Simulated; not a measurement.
# MoW5: a trial structure relaxed

Aim: relax a trial structure of MoW5 and see where it ends.

Method: DFT PBE, scalar-relativistic, plane waves, PAW.

**1. The structure to begin with**

The structure is tetragonal, space group P4/mmm (No. 123). The conventional cell has a = 2.911 Å, b = 2.911 Å, c = 12.349 Å, α = 90.00°, β = 90.00°, γ = 90.00°. Around Mo (site symmetry 4/mmm) lie 4 Mo at 2.91 Å and 8 W at 2.91 Å. W (site symmetry 4mm) is surrounded by 12 W at 2.91 Å. W (site symmetry 4/mmm) is surrounded by 12 W at 2.91 Å. W (site symmetry 4mm) has 8 W at 2.91 Å and 4 Mo at 2.91 Å as nearest neighbours.

Structure file:

```cif
data_structure
_symmetry_space_group_name_H-M 'P4/mmm'
_symmetry_Int_Tables_number 123
_cell_length_a 2.9108
_cell_length_b 2.9108
_cell_length_c 12.3494
_cell_angle_alpha 90.000
_cell_angle_beta 90.000
_cell_angle_gamma 90.000
_cell_volume 104.63
loop_
_atom_site_label
_atom_site_type_symbol
_atom_site_symmetry_multiplicity
_atom_site_Wyckoff_symbol
_atom_site_fract_x
_atom_site_fract_y
_atom_site_fract_z
_atom_site_occupancy
Mo1 Mo 1 a 0.00000 0.00000 0.00000 1
W1 W 2 g 0.00000 0.00000 0.66667 1
W2 W 1 d 0.50000 0.50000 0.50000 1
W3 W 2 h 0.50000 0.50000 0.16667 1
```


**2. A first look at the guess**

The input, input.yaml:

```yaml
crystal:
  lattice:
    - [2.91077688, 0.0, 0.0]
    - [0.0, 2.91077688, 0.0]
    - [0.0, 0.0, 12.34938043]
  atoms:
    - { symbol: Mo, position: [0.0, 0.0, 0.0] }
    - { symbol: W, position: [0.0, 0.0, 0.66666667] }
    - { symbol: W, position: [0.5, 0.5, 0.5] }
    - { symbol: W, position: [0.0, 0.0, 0.33333333] }
    - { symbol: W, position: [0.5, 0.5, 0.16666667] }
    - { symbol: W, position: [0.5, 0.5, 0.83333333] }
basis:
  ecutwfc: 420
kpoints:
  mp_grid: { grid: [6, 6, 2] }
hamiltonian:
  xc: pbe
scf:
  occupations: { method: gaussian, width: 0.1 }
  lower_state_search: "off"
output:
  forces: true
  stress: true
  eigenvalues: true
```

Run with:

```
dft run input.yaml --threads 1 --pin off --max-ram 2560MiB --backend cpu --events-out ev --progress --plain --runs-dir out
```

Log, cut to the lines that bear on the results:

```text
Warning: RAYON_NUM_THREADS=1 ignored (pool sized by the plan → 1); use --threads N
[...]
Pseudopotentials: kind: paw
Pseudopotential: Mo, paw, valence charge 14, recommended cutoff 420 eV (normal), Mo.paw
Pseudopotential: W, paw, valence charge 14, recommended cutoff 420 eV (normal), W.paw
Functional definition: PBE
[...]
Crystal: 6 atoms, lattice volume = 104.632 Å³
Basis set: ecut = 420 eV, 2013 PW (Γ), exchange–correlation on 40×40×180 points (8 copies of the dense FFT grid, shifted against one another)
Bands: 51, of which v1, the nominal top of the filled ones, is band 42 counted from 1 (41 counted from 0)
Symmetry: 16 space group operations
Space group: P4/mmm (ITA 123), of the structure as read, at distance tolerance 4.7e-5 Å
[...]
SCF converged after 6 iterations
Free energy (F): -56876.933134 eV
[...]
E sigma→0 (E₀):  -56876.916090 eV
Entropy (-TS):   -0.034087 eV (-5.681 meV/atom)
Fermi energy:    19.645944 eV
[...]
--- Forces (eV/Å), atoms counted from 1 ---
  atom   1  Mo     0.00000000     0.00000000     0.00000000
  atom   2  W      0.00000000     0.00000000     0.03496085
  atom   3  W      0.00000000    -0.00000000     0.00000000
  atom   4  W      0.00000000     0.00000000    -0.03496085
  atom   5  W      0.00000000     0.00000000    -0.05661903
  atom   6  W      0.00000000     0.00000000     0.05661903
[...]
--- Stress (GPa, compression-positive) ---
      -14.550725       0.000000       0.000000
        0.000000     -14.550725       0.000000
        0.000000       0.000000     -16.910820
  P = ⅓ Tr σ = -15.3374 GPa (-153.374 kbar)
--- Band table (eV; the first three rows and the last of 20) ---
[...]
```

Wall time 8.8 s (1 thread of AMD EPYC (Zen 3), shared host); peak memory 0.41 GiB.

The probe gives pressure -15.3 GPa, largest force 0.06 eV/Å, gap on this mesh none (metal). A guess like this is first relaxed loosely on the coarse mesh.

**3. Rough relaxation on the coarse mesh**

Changes to input.yaml since step 2:

```diff
@@ -25 +25,6 @@
   eigenvalues: true
+relax:
+  adjacent_minimum: "off"
+  f_tol: 0.04
+  max_steps: 70
+  cell: { stress_tol: 0.4 }
```

Run with:

```
dft run input.yaml --threads 1 --pin off --max-ram 2560MiB --backend cpu --events-out ev --progress --plain --runs-dir out
```

Log:

```text
Warning: RAYON_NUM_THREADS=1 ignored (pool sized by the plan → 1); use --threads N
Engine: dft, x86_64-unknown-linux-gnu
[... 4 set-up lines as earlier in the session ...]
  parameter kappa = 0.804
  parameter beta = 0.06672455060314922
  exchange = pbe_x(kappa = kappa, mu = beta*pi^2/3)
  correlation = pbe_c(beta = beta)
Crystal: 6 atoms, lattice volume = 104.632 Å³
Basis set: ecut = 420 eV, 2013 PW (Γ), exchange–correlation on 40×40×180 points (8 copies of the dense FFT grid, shifted against one another)
Bands: 51, of which v1, the nominal top of the filled ones, is band 42 counted from 1 (41 counted from 0)
[... 2 set-up lines as earlier in the session ...]
k-points: 20 of 72
Non-local potential: Mo, projectors of the file, l = 0: 3, l = 1: 2, l = 2: 2, l = 3: 1
Non-local potential: W, projectors of the file, l = 0: 3, l = 1: 2, l = 2: 2, l = 3: 1
PAW form: soft (Blöchl's): semilocal exchange-correlation on the pseudo side does not see the compensation charge
PAW one-centre angular grid: Mo, 590 points (default); XC on 64 Gauss nodes
PAW one-centre angular grid: W, 590 points (default); XC on 64 Gauss nodes
Initial density: superposition of atomic densities (neutral atoms: chi_scale 0, normalization atom), corrected by the library's trained network
Initial wavefunctions: pseudopotential atomic-orbital guess
Functional: x = pbe(κ = 0.804, μ = 0.2195149727645171), c = pbe(β = 0.06672455060314922)
SCF iter   1: F=—  HF=-56876.939667 eV  |F-HF|=—  |Δ(HF+E_count)|=         —  Δρ=5.13e-3  dr2=1.69e-1  ethr=1.77e-3  ⟨swp⟩=4.2  Hψ=3700  notcnv=0
preconditioner: auto → Kerker (q_TF=auto, 2.630 Å⁻¹)  [metal: Δε(μ)=0.025 eV  Ē_g=4.176 eV  σ=0.100 eV  W_gap=0.14  n_scr=30 (ndim 8)  ℏωp=21.8 eV  f_vac=0.000  D(μ)=6.85/eV (n_scr^D=84)]
SCF iter   2: F=—  HF=-56876.934575 eV  |F-HF|=—  |Δ(HF+E_count)|=   5.09e-3  Δρ=2.66e-3  dr2=4.28e-2  ethr=2.01e-4  ⟨swp⟩=1.0  Hψ=1180  notcnv=0  defer=1
SCF iter   3: F=—  HF=-56876.933254 eV  |F-HF|=—  |Δ(HF+E_count)|=   1.32e-3  Δρ=3.36e-4  dr2=1.08e-4  ethr=5.09e-5  ⟨swp⟩=1.1  Hψ=965  notcnv=0  defer=1
SCF iter   4: F=—  HF=-56876.933236 eV  |F-HF|=—  |Δ(HF+E_count)|=   1.82e-5  Δρ=7.21e-5  dr2=7.37e-6  ethr=1.29e-7  ⟨swp⟩=2.0  Hψ=1302  notcnv=0  defer=1
SCF iter   5: F=—  HF=-56876.933134 eV  |F-HF|=—  |Δ(HF+E_count)|=   1.02e-4  Δρ=1.73e-5  dr2=1.07e-6  ethr=8.78e-9  ⟨swp⟩=2.0  Hψ=1378  notcnv=0  defer=1
SCF iter   6: F=-56876.933134 eV  HF=-56876.933134 eV  |F-HF|=2.40e-8  |Δ(HF+E_count)|=   1.01e-7  Δρ=3.46e-6  dr2=3.19e-8  ethr=1.19e-10  ⟨swp⟩=8.1  Hψ=4221  notcnv=0
SCF 1 converged in 6 iterations: F = -56876.933134 eV  dr2 = 3.19e-8
relax step   1: F+E_penalty+E_count = -56876.93313374 eV  Δ(F+E_penalty+E_count) = +0.000e0 eV  max|allowed force component| = 5.662e-2 eV/Å  Δτ_max = 0.0000 Å  P = -15.337 GPa  Ω = 104.632 Å³  (6 SCF iters, dr2 threshold 1.00e-7 eV, accepted)
Crystal: 6 atoms, lattice volume = 91.598 Å³
Basis set: ecut = 420 eV, 1835 PW (Γ), exchange–correlation on 40×40×180 points (8 copies of the dense FFT grid, shifted against one another)
Initial density: handed on by an earlier stage of this run
Initial wavefunctions: those handed on with the density
iter 1 solved again at ethr=1.66e-3 eV; its pass at ethr=3.10e-3 eV (dr2=1.39e0 eV) is discarded
SCF iter   1: F=—  HF=-56876.877395 eV  |F-HF|=—  |Δ(HF+E_count)|=         —  Δρ=9.90e-3  dr2=1.40e0  ethr=1.66e-3  ⟨swp⟩=1.1  Hψ=5299  notcnv=0
preconditioner: auto → Kerker (q_TF=auto, 2.689 Å⁻¹)  [metal: Δε(μ)=0.010 eV  Ē_g=4.830 eV  σ=0.100 eV  W_gap=0.05  n_scr=30 (ndim 8)  ℏωp=23.3 eV  f_vac=0.000  D(μ)=6.18/eV (n_scr^D=68)]
SCF iter   2: F=—  HF=-56876.854177 eV  |F-HF|=—  |Δ(HF+E_count)|=   2.32e-2  Δρ=5.62e-3  dr2=4.86e-1  ethr=1.66e-3  ⟨swp⟩=1.0  Hψ=1020  notcnv=0
SCF iter   3: F=—  HF=-56876.840996 eV  |F-HF|=—  |Δ(HF+E_count)|=   1.32e-2  Δρ=7.32e-4  dr2=2.18e-3  ethr=5.78e-4  ⟨swp⟩=1.1  Hψ=1022  notcnv=0
SCF iter   4: F=—  HF=-56876.840827 eV  |F-HF|=—  |Δ(HF+E_count)|=   1.69e-4  Δρ=1.64e-4  dr2=2.76e-5  ethr=2.60e-6  ⟨swp⟩=1.9  Hψ=1132  notcnv=0
SCF iter   5: F=—  HF=-56876.840781 eV  |F-HF|=—  |Δ(HF+E_count)|=   4.57e-5  Δρ=3.02e-5  dr2=7.22e-7  ethr=3.29e-8  ⟨swp⟩=2.0  Hψ=1374  notcnv=0
SCF iter   6: F=-56876.840781 eV  HF=-56876.840781 eV  |F-HF|=2.61e-8  |Δ(HF+E_count)|=   5.04e-8  Δρ=6.14e-6  dr2=4.43e-8  ethr=7.14e-10  ⟨swp⟩=7.9  Hψ=3841  notcnv=0
SCF 2 converged in 6 iterations: F = -56876.840781 eV  dr2 = 4.43e-8
relax step   2: F+E_penalty+E_count = -56876.84078105 eV  Δ(F+E_penalty+E_count) = +9.235e-2 eV  max|allowed force component| = 2.462e-1 eV/Å  Δτ_max = 0.0068 Å  P = +22.444 GPa  Ω = 91.598 Å³  energy of the carried Pulay correction = +4.702e-3 eV  (6 SCF iters, dr2 threshold 6.00e-7 eV, rejected (line search))
Crystal: 6 atoms, lattice volume = 99.556 Å³
Basis set: ecut = 420 eV, 1957 PW (Γ), exchange–correlation on 40×40×180 points (8 copies of the dense FFT grid, shifted against one another)
iter 1 solved again at ethr=7.53e-4 eV; its pass at ethr=3.10e-3 eV (dr2=6.33e-1 eV) is discarded
SCF iter   1: F=—  HF=-56877.280134 eV  |F-HF|=—  |Δ(HF+E_count)|=         —  Δρ=6.18e-3  dr2=6.34e-1  ethr=7.53e-4  ⟨swp⟩=1.1  Hψ=4788  notcnv=0
preconditioner: auto → Kerker (q_TF=auto, 2.652 Å⁻¹)  [metal: Δε(μ)=0.039 eV  Ē_g=4.438 eV  σ=0.100 eV  W_gap=0.21  n_scr=30 (ndim 8)  ℏωp=22.3 eV  f_vac=0.000  D(μ)=6.42/eV (n_scr^D=76)]
SCF iter   2: F=—  HF=-56877.269487 eV  |F-HF|=—  |Δ(HF+E_count)|=   1.06e-2  Δρ=3.41e-3  dr2=2.06e-1  ethr=7.53e-4  ⟨swp⟩=1.0  Hψ=1020  notcnv=0
SCF iter   3: F=—  HF=-56877.264098 eV  |F-HF|=—  |Δ(HF+E_count)|=   5.39e-3  Δρ=5.21e-4  dr2=6.61e-4  ethr=2.45e-4  ⟨swp⟩=1.0  Hψ=1020  notcnv=0
SCF iter   4: F=—  HF=-56877.264065 eV  |F-HF|=—  |Δ(HF+E_count)|=   3.29e-5  Δρ=1.04e-4  dr2=1.15e-5  ethr=7.87e-7  ⟨swp⟩=2.0  Hψ=1341  notcnv=0
SCF iter   5: F=—  HF=-56877.263963 eV  |F-HF|=—  |Δ(HF+E_count)|=   1.02e-4  Δρ=2.10e-5  dr2=6.88e-7  ethr=1.37e-8  ⟨swp⟩=2.0  Hψ=1363  notcnv=0
SCF iter   6: F=—  HF=-56877.263962 eV  |F-HF|=—  |Δ(HF+E_count)|=   8.00e-7  Δρ=4.58e-6  dr2=3.77e-8  ethr=8.19e-10  ⟨swp⟩=1.6  Hψ=1095  notcnv=0
SCF iter   7: F=-56877.263962 eV  HF=-56877.263962 eV  |F-HF|=1.05e-9  |Δ(HF+E_count)|=   1.88e-9  Δρ=9.45e-7  dr2=1.58e-9  ethr=4.57e-12  ⟨swp⟩=6.9  Hψ=3940  notcnv=0
SCF 3 converged in 7 iterations: F = -56877.263962 eV  dr2 = 1.58e-9
relax step   3: F+E_penalty+E_count = -56877.26396183 eV  Δ(F+E_penalty+E_count) = -3.308e-1 eV  max|allowed force component| = 8.209e-2 eV/Å  Δτ_max = 0.0098 Å  P = -3.742 GPa  Ω = 99.556 Å³  energy of the carried Pulay correction = +1.760e-3 eV  (7 SCF iters, accepted)
[... from here on, the SCF cycles and remarks between the steps are left out ...]
relax step   4: F+E_penalty+E_count = -56877.38699588 eV  Δ(F+E_penalty+E_count) = -1.230e-1 eV  max|allowed force component| = 3.284e-2 eV/Å  Δτ_max = 0.0137 Å  P = +2.067 GPa  Ω = 97.391 Å³  energy of the carried Pulay correction = +2.537e-3 eV  (6 SCF iters, dr2 threshold 6.00e-7 eV, accepted)
relax step   5: F+E_penalty+E_count = -56877.82218147 eV  Δ(F+E_penalty+E_count) = -4.352e-1 eV  max|allowed force component| = 1.040e-1 eV/Å  Δτ_max = 0.0051 Å  P = +4.789 GPa  Ω = 96.633 Å³  energy of the carried Pulay correction = +2.813e-3 eV  (6 SCF iters, dr2 threshold 6.00e-7 eV, accepted)
relax step   6: F+E_penalty+E_count = -56878.70197037 eV  Δ(F+E_penalty+E_count) = -8.798e-1 eV  max|allowed force component| = 2.197e-1 eV/Å  Δτ_max = 0.0021 Å  P = +5.546 GPa  Ω = 95.939 Å³  energy of the carried Pulay correction = +3.068e-3 eV  (6 SCF iters, dr2 threshold 6.00e-7 eV, accepted)
relax step   7: F+E_penalty+E_count = -56879.74311363 eV  Δ(F+E_penalty+E_count) = -1.041e0 eV  max|allowed force component| = 1.759e-1 eV/Å  Δτ_max = 0.0066 Å  P = +2.353 GPa  Ω = 95.943 Å³  energy of the carried Pulay correction = +3.066e-3 eV  (6 SCF iters, dr2 threshold 6.00e-7 eV, accepted)
relax step   8: F+E_penalty+E_count = -56880.19936962 eV  Δ(F+E_penalty+E_count) = -4.563e-1 eV  max|allowed force component| = 1.612e-1 eV/Å  Δτ_max = 0.0084 Å  P = +6.255 GPa  Ω = 94.486 Å³  energy of the carried Pulay correction = +3.607e-3 eV  (6 SCF iters, dr2 threshold 6.00e-7 eV, accepted)
relax step   9: F+E_penalty+E_count = -56880.23378615 eV  Δ(F+E_penalty+E_count) = -3.442e-2 eV  max|allowed force component| = 1.175e-1 eV/Å  Δτ_max = 0.0153 Å  P = -1.638 GPa  Ω = 96.955 Å³  energy of the carried Pulay correction = +2.696e-3 eV  (6 SCF iters, dr2 threshold 6.00e-7 eV, accepted)
relax step  10: F+E_penalty+E_count = -56880.23759490 eV  Δ(F+E_penalty+E_count) = -3.809e-3 eV  max|allowed force component| = 3.940e-2 eV/Å  Δτ_max = 0.0062 Å  P = +0.037 GPa  Ω = 96.401 Å³  energy of the carried Pulay correction = +2.898e-3 eV  (6 SCF iters, dr2 threshold 6.00e-7 eV, accepted)
Basis set: ecut = 420 eV, 1895 PW (Γ), exchange–correlation on 48×48×128 points (8 copies of the dense FFT grid, shifted against one another)
Initial wavefunctions: pseudopotential atomic-orbital guess (no wavefunctions were taken with the density)
iter 1 solved again at ethr=2.05e-8 eV; its pass at ethr=3.10e-3 eV (dr2=1.72e-5 eV) is discarded
SCF iter   1: F=—  HF=-56880.239752 eV  |F-HF|=—  |Δ(HF+E_count)|=         —  Δρ=4.08e-4  dr2=1.20e-5  ethr=2.05e-8  ⟨swp⟩=3.6  Hψ=6820  notcnv=0
preconditioner: auto → Resta (q_TF=auto, 2.666 Å⁻¹)  ε∞=21.5  [insulator: Δε(μ)=0.177 eV  Ē_g=5.014 eV  σ=0.100 eV  W_gap=0.54  n_scr=28 (ndim 8)  ℏωp=22.7 eV  f_vac=0.000  D(μ)=2.58/eV (n_scr^D=18)  ε∞_Penn≈21.5]
SCF iter   2: F=—  HF=-56880.239863 eV  |F-HF|=—  |Δ(HF+E_count)|=   1.10e-4  Δρ=2.13e-4  dr2=3.24e-6  ethr=1.43e-8  ⟨swp⟩=1.1  Hψ=1021  notcnv=0
SCF iter   3: F=—  HF=-56880.239897 eV  |F-HF|=—  |Δ(HF+E_count)|=   3.39e-5  Δρ=8.16e-6  dr2=1.77e-8  ethr=3.85e-9  ⟨swp⟩=2.4  Hψ=1697  notcnv=0
iter 4 did not close the SCF: its close was put off for the readings that it lacked (scf_convergence_deferred on its scf_iter line)
SCF iter   4: F=-56880.239897 eV  HF=-56880.239897 eV  |F-HF|=2.26e-10  |Δ(HF+E_count)|=   1.03e-8  Δρ=9.06e-7  dr2=2.59e-10  ethr=2.11e-11  ⟨swp⟩=2.1  Hψ=1758  notcnv=0
iter 5 did not close the SCF: its close was put off for the readings that it lacked (scf_convergence_deferred on its scf_iter line)
SCF iter   5: F=-56880.239897 eV  HF=-56880.239897 eV  |F-HF|=1.46e-11  |Δ(HF+E_count)|=  2.69e-10  Δρ=1.36e-7  dr2=8.78e-12  ethr=1.00e-12  ⟨swp⟩=1.2  Hψ=1025  notcnv=0
SCF iter   6: F=-56880.239897 eV  HF=-56880.239897 eV  |F-HF|=0.00e0  |Δ(HF+E_count)|=  2.91e-11  Δρ=2.16e-8  dr2=2.95e-13  ethr=1.00e-12  ⟨swp⟩=1.9  Hψ=2297  notcnv=0
SCF 11 converged in 6 iterations: F = -56880.239897 eV  dr2 = 2.95e-13
relax step  11: F+E_penalty+E_count = -56880.23989673 eV  Δ(F+E_penalty+E_count) = -2.302e-3 eV  max|allowed force component| = 3.931e-2 eV/Å  Δτ_max = 0.0000 Å  P = +0.053 GPa  Ω = 96.401 Å³  stress off target by 7.33e-2 GPa  SCF on the basis re-selected at this cell (its energy is not comparable with the rows above)  (6 SCF iters)
basis re-selected at this cell: Δ(F+E_penalty+E_count) = -2.302e-3 eV, ΔP = +0.016 GPa vs the last step (what re-selecting the basis moved, of the pressure what is left beyond the Pulay correction that the steps carried, after the strain that the cell walked since its last selection, with what the two solves' SCF thresholds leave and, on support functions, any second-order correction that the steps lacked; it is no measure of the basis error at this ecutwfc). The dense FFT grid was sized anew with the basis: this SCF ran on 24×24×64 points, the steps before it on 20×20×90, so part of this shift can come from that change (see relax.cell in the input reference). This SCF's stress stands 7.33e-2 GPa from its target on what of the cell is left free (relax.cell.stress_tol is 4.00e-1 GPa) and its largest allowed force component is 3.93e-2 eV/Å (relax.f_tol is 4.00e-2 eV/Å): within both
SCF converged after 6 iterations
Free energy (F): -56880.239897 eV
Harris-Foulkes:  -56880.239897 eV  (|F-HF|=0.00e0)
Internal energy: -56880.227008 eV  (E = F + TS)
E sigma→0 (E₀):  -56880.233452 eV
Entropy (-TS):   -0.012889 eV (-2.148 meV/atom)
Fermi energy:    21.978093 eV
--- Per-component energies (eV) ---
  E_band       = -493.934591
  E_kinetic    = 2688.054998
  E_local      = -3843.141282  (includes V_loc(G=0)·N_el)
  E_nonlocal   = 143.832049
  E_hartree    = 1353.797210
  E_xc         = -1517.670433
  E_vxc        = -1422.283672  (∫ρ·V_xc dr)
  E_paw        = -46013.053296  (= ΣΔE_a)
  E_vpaw       = -767.990837  (= ΣTr[D̂ρ^β])
  E_aug_tail   = -0.000271  (compensation charges beyond the density's cutoff)
  E_ewald      = -9692.045982
  E_smearing   = -0.012889  (= −TS)
  E_closure    = 0.000000  (closes the sum)
  Σ components = -56880.239897   (vs F -56880.239897, Δ=0.00e0)
--- Forces (eV/Å), atoms counted from 1 ---
  atom   1  Mo     0.00000000     0.00000000     0.00000000
  atom   2  W      0.00000000     0.00000000    -0.01982177
  atom   3  W      0.00000000     0.00000000     0.00000000
  atom   4  W      0.00000000     0.00000000     0.01982177
  atom   5  W      0.00000000     0.00000000    -0.03930843
  atom   6  W      0.00000000     0.00000000     0.03930843
  max |Σ_I F_I| component: 6.94e-18 eV/Å
--- Stress (GPa, compression-positive) ---
        0.073282       0.000000       0.000000
        0.000000       0.073282       0.000000
        0.000000       0.000000       0.012190
  P = ⅓ Tr σ = 0.0529 GPa (0.529 kbar)
--- Band table (eV; the first three rows and the last of 20) ---
  k-point 0: bands = ["-52.1362", "-52.1138", "-52.0599", "-51.9790", "-51.9304", "-39.0648", "-16.6081", "-16.5935", "-16.5734", "-16.5734", "-16.4256", "-16.4256", "-16.3966", "-16.2413", "-16.2413", "-16.1611", "-15.9884", "-15.9884", "-15.8700", "-15.8245", "-15.8245", "-13.1625", "-13.0150", "-13.0150", "12.7184", "14.8583", "15.4251", "16.3252", "16.3258", "17.6079", "17.6286", "17.7191", "17.7225", "20.7031", "20.7031", "20.7419", "20.7941", "20.7941", "20.8391", "20.8391", "21.2081", "21.2802", "21.8424", "21.9686", "22.7523", "22.7523", "22.9439", "22.9439", "24.0438", "24.0788", "24.6651"]
  k-point 1: bands = ["-52.1339", "-52.1176", "-52.0577", "-51.9800", "-51.9301", "-39.0648", "-16.6254", "-16.5663", "-16.5663", "-16.5445", "-16.4506", "-16.4449", "-16.4449", "-16.2188", "-16.2188", "-16.1321", "-16.0035", "-16.0035", "-15.8764", "-15.8196", "-15.8196", "-13.1629", "-13.0150", "-13.0150", "13.1033", "13.7053", "16.6171", "16.7216", "16.7569", "16.8373", "16.9199", "17.2809", "19.2470", "19.2724", "20.6600", "20.6600", "20.7240", "20.7240", "20.9839", "21.0994", "21.3975", "21.3975", "21.4962", "21.4962", "23.1040", "23.1333", "23.2493", "23.3308", "24.2211", "24.5579", "24.8471"]
  k-point 2: bands = ["-52.1235", "-52.1058", "-52.0561", "-51.9828", "-51.9407", "-39.0605", "-16.7163", "-16.6878", "-16.5493", "-16.5204", "-16.5158", "-16.3923", "-16.3558", "-16.3177", "-16.2316", "-16.0736", "-16.0369", "-16.0120", "-15.8701", "-15.8556", "-15.8268", "-13.1473", "-13.0675", "-13.0182", "13.3535", "15.1749", "15.6995", "16.6660", "16.8173", "17.4306", "17.5657", "18.2978", "18.3643", "19.7800", "19.7903", "20.1251", "20.1610", "20.6913", "20.7011", "21.0276", "21.3471", "21.3905", "22.1471", "22.3137", "22.5897", "22.6306", "23.1796", "23.2595", "23.3066", "24.3678", "24.7539"]
  k-point 19: bands = ["-52.0724", "-52.0682", "-52.0084", "-51.9951", "-51.9910", "-39.0283", "-16.9124", "-16.9124", "-16.7419", "-16.7419", "-16.4168", "-16.4149", "-16.4149", "-16.3070", "-16.2663", "-16.2337", "-16.1986", "-16.1227", "-16.1227", "-15.8543", "-15.8543", "-13.1959", "-13.1959", "-13.1532", "16.4549", "16.4951", "16.5861", "16.8524", "18.4339", "18.4339", "18.4911", "18.4911", "19.0804", "19.0856", "19.0856", "19.1307", "19.1307", "19.1318", "21.6643", "21.6643", "21.9103", "21.9103", "23.9090", "24.2093", "24.2457", "24.3548", "24.3707", "25.0333", "25.0814", "25.0963", "25.1127"]
--- Relaxed structure (10 steps of the walk, 9 accepted, 1 SCFs on fresh bases) ---
  F+E_penalty+E_count = -56880.23989673 eV   max|allowed force component| = 3.931e-2 eV/Å   (the final SCF, on the basis selected at the relaxed cell)
  cell:  # Å, volume = 96.4007 Å³
    - [3.1783360889693397, 5.948375904027417e-35, 0.0]
    - [-4.163863132819192e-34, 3.1783360889693397, 0.0]
    - [0.0, 0.0, 9.542901184141956]
  atoms:
    - { symbol: Mo, position: [-5.9079412124606125e-34, 6.831932018200897e-35, 5.2676432407168355e-20] }
    - { symbol: W, position: [-6.8564856200317594e-34, 1.842381667203357e-34, 0.6671412036108755] }
    - { symbol: W, position: [0.5, 0.5, 0.5] }
    - { symbol: W, position: [-1.0810907809633542e-33, 1.4172166670795053e-34, 0.3328587963891245] }
    - { symbol: W, position: [0.5, 0.5, 0.16613658002715792] }
    - { symbol: W, position: [0.5, 0.5, 0.8338634199728419] }
```

Wall time 1.9 min (1 thread of AMD EPYC (Zen 3), shared host); peak memory 0.44 GiB.

Step by step:

```
step  E - E(step 1) (eV/cell)  largest force component (eV/Å)  pressure (GPa)  volume (Å³)
   1                   0.0000                          0.0566          -15.34       104.63
   2                   0.0924                          0.2462           22.44        91.60
   3                  -0.3308                          0.0821           -3.74        99.56
   4                  -0.4539                          0.0328            2.07        97.39
   5                  -0.8890                          0.1040            4.79        96.63
   6                  -1.7688                          0.2197            5.55        95.94
   7                  -2.8100                          0.1759            2.35        95.94
   8                  -3.2662                          0.1612            6.26        94.49
   9                  -3.3007                          0.1175           -1.64        96.95
  10                  -3.3045                          0.0394            0.04        96.40
  11                  -3.3068                          0.0393            0.05        96.40
```

Step 1 is the start. Step 11 repeats the geometry before it on a plane-wave basis chosen anew for that cell, so its energy need not be comparable with the rows above. Step 2 was tried and not accepted.

|  | before | after | change |
| --- | --- | --- | --- |
| a (Å) | 2.911 | 3.178 | +9.2 % |
| b (Å) | 2.911 | 3.178 | +9.2 % |
| c (Å) | 12.349 | 9.543 | -22.7 % |
| volume (Å³/atom) | 17.44 | 16.07 | -7.9 % |
| shortest distance (Å) | 2.911 | 2.750 | -5.5 % |
| space group (0.01 Å) | P4/mmm | P4/mmm | same |

The run keeps the 16 symmetry operations of the start, so it could not have lowered the symmetry.

(Continued in part 2 of 2.)
